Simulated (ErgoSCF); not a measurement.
# S: a chain of runs

Wanted: the energy (triplet S, UPBE/pcseg-1), then a single-point energy (singlet H2S, PBE/pcseg-1), then a single-point energy (triplet S, UPBE/pcseg-1), then the energy (singlet H2S, PBE/pcseg-1), then a single-point energy (triplet S, UPBE/pcseg-1) of S and its partners. 

The calculation is run with ErgoSCF 3.8.

14 further runs of the same task are left out: 5 that didn't finish, 9 set aside as unsound or not needed. Runs told in other sessions of the task aren't counted.

**1. The energy at UPBE/pcseg-1 (run 1)**

ergo.in reads:

```
# single point, S
set_nthreads("env")
molecule_inline
S      0.00000000     0.00000000     0.00000000
EOF
scf.output_mulliken_pop = 1
scf.max_number_of_iterations = 70
XC.type = "GC2"
basis = "pcseg-1"
scf.convergence_threshold = 1e-06
spin_polarization = 2
scf.use_diagonalization = 1
tmpdir = "."
run "PBE"
```

The basis set pcseg-1 is read from a file made from the Basis Set Exchange's data (not shown).

On the command line:

```console
$ ergo < ergo.in
```

What it wrote:

```text
[...]
INDF Weighted mixed functional:
[...]
INSC Energy   1 =       -252.61234359403
[...]
INDE E_LUMO =         -0.20963832224
[...]
INSC Energy   8 =       -397.91608980591  ( diff     -0.000000000109424 )
[...]
RESC CONVERGED after   8 iterations.
RESC FINAL ENERGY:       -397.91608980591
RESC FINAL <S2> =          2.00220988308
[...]
INSC SCF: dipole_moment_x [atomic units] =      -0.00000000
INSC SCF: dipole_moment_y [atomic units] =      -0.00000000
INSC SCF: dipole_moment_z [atomic units] =       0.00000000
[...]
```

Wall time 0.72 s (1 thread of Arm Neoverse V1, shared host).

**2. H2S: the energy at PBE/pcseg-1 (run 2)**

ergo.in reads:

```
set_nthreads("env")
molecule_inline
S      0.93635929    -0.53025715     0.46090420
H      0.18500419     1.88537975     0.30689152
H     -1.12136348    -1.35512260    -0.76779572
EOF
scf.convergence_threshold = 1e-06
scf.use_diagonalization = 1
scf.max_number_of_iterations = 70
scf.output_mulliken_pop = 1
spin_polarization = 0
basis = "pcseg-1"
tmpdir = "."
XC.type = "LMG"
run "PBE"
```

The basis set pcseg-1 is read from a file made from the Basis Set Exchange's data (not shown).

On the command line:

```console
$ ergo < ergo.in
```

What it wrote:

```text
[...]
INDF Weighted mixed functional:
[...]
INSC Energy   1 =       -198.15947396619
[...]
INDE E_LUMO =         -0.01398010744
[...]
INSC Energy  11 =       -399.19739612339  ( diff     -0.000000000097998 )
[...]
RESC CONVERGED after  11 iterations.
RESC FINAL ENERGY:       -399.19739612339
[...]
INSC SCF: dipole_moment_x [atomic units] =      -0.44775045
INSC SCF: dipole_moment_y [atomic units] =       0.25359087
INSC SCF: dipole_moment_z [atomic units] =      -0.22039148
[...]
```

Run time: 1.2 s. Hardware: 1 thread of Arm Neoverse V1, shared host.

**3. The S atom: a single-point energy at UPBE/pcseg-1 (run 3)**

ergo.in reads:

```
# single point, S
set_nthreads("env")
molecule_inline
S      0.00000000     0.00000000     0.00000000
EOF
scf.output_mulliken_pop = 1
scf.max_number_of_iterations = 70
XC.type = "LMG"
basis = "pcseg-1"
scf.convergence_threshold = 1e-06
spin_polarization = 2
scf.use_diagonalization = 1
tmpdir = "."
run "PBE"
```

The basis set pcseg-1 is read from a file made from the Basis Set Exchange's data (not shown).

Run the same way, it converges to -397.91606 Eh (log not shown).

Run 4 isn't shown in full; the table further down has it.

**4. The S atom: a single-point energy at UPBE/pcseg-1 (run 5)**

Edit ergo.in of step 3 so:

```diff
@@ -7,3 +7,3 @@
 scf.max_number_of_iterations = 70
-XC.type = "LMG"
+XC.type = "Turbo"
 basis = "pcseg-1"
```

The basis set pcseg-1 is read from a file made from the Basis Set Exchange's data (not shown).

On the command line:

```console
$ ergo < ergo.in
```

What it wrote:

```text
[...]
INDF Weighted mixed functional:
[...]
INSC Energy   1 =       -252.61234466068
[...]
INDE E_LUMO =         -0.20963750297
[...]
INSC Energy   8 =       -397.91608572928  ( diff     -0.000000000109708 )
[...]
RESC CONVERGED after   8 iterations.
RESC FINAL ENERGY:       -397.91608572928
RESC FINAL <S2> =          2.00221016510
[...]
INSC SCF: dipole_moment_x [atomic units] =      -0.00000000
INSC SCF: dipole_moment_y [atomic units] =      -0.00000000
INSC SCF: dipole_moment_z [atomic units] =      -0.00000000
[...]
```

Wall time 0.68 s (1 thread of Arm Neoverse V1, shared host).

**5. The series**

```tsv
run	level	integration grid	partner	energy (Eh)	dipole moment (D)	⟨S²⟩	wall time
1	UPBE/pcseg-1	GC2	atoms	-397.916090	0.00	2.002	0.72 s
2	PBE/pcseg-1	LMG	base	-399.197396	1.42	–	1.2 s
3	UPBE/pcseg-1	LMG	atoms	-397.916056	0.00	2.002	0.69 s
4	PBE/pcseg-1	Turbo	base	-399.197455	1.42	–	1.2 s
5	UPBE/pcseg-1	Turbo	atoms	-397.916086	0.00	2.002	0.68 s
```

**6. Summary of results**

```
                    quantity          value
 S atom, run 5: total energy  -397.91609 Eh
S atom, run 5: dipole moment         0.00 D
         S atom, run 5: ⟨S²⟩          2.002
```

All runs together took 4.5 s, the longest 1.2 s.
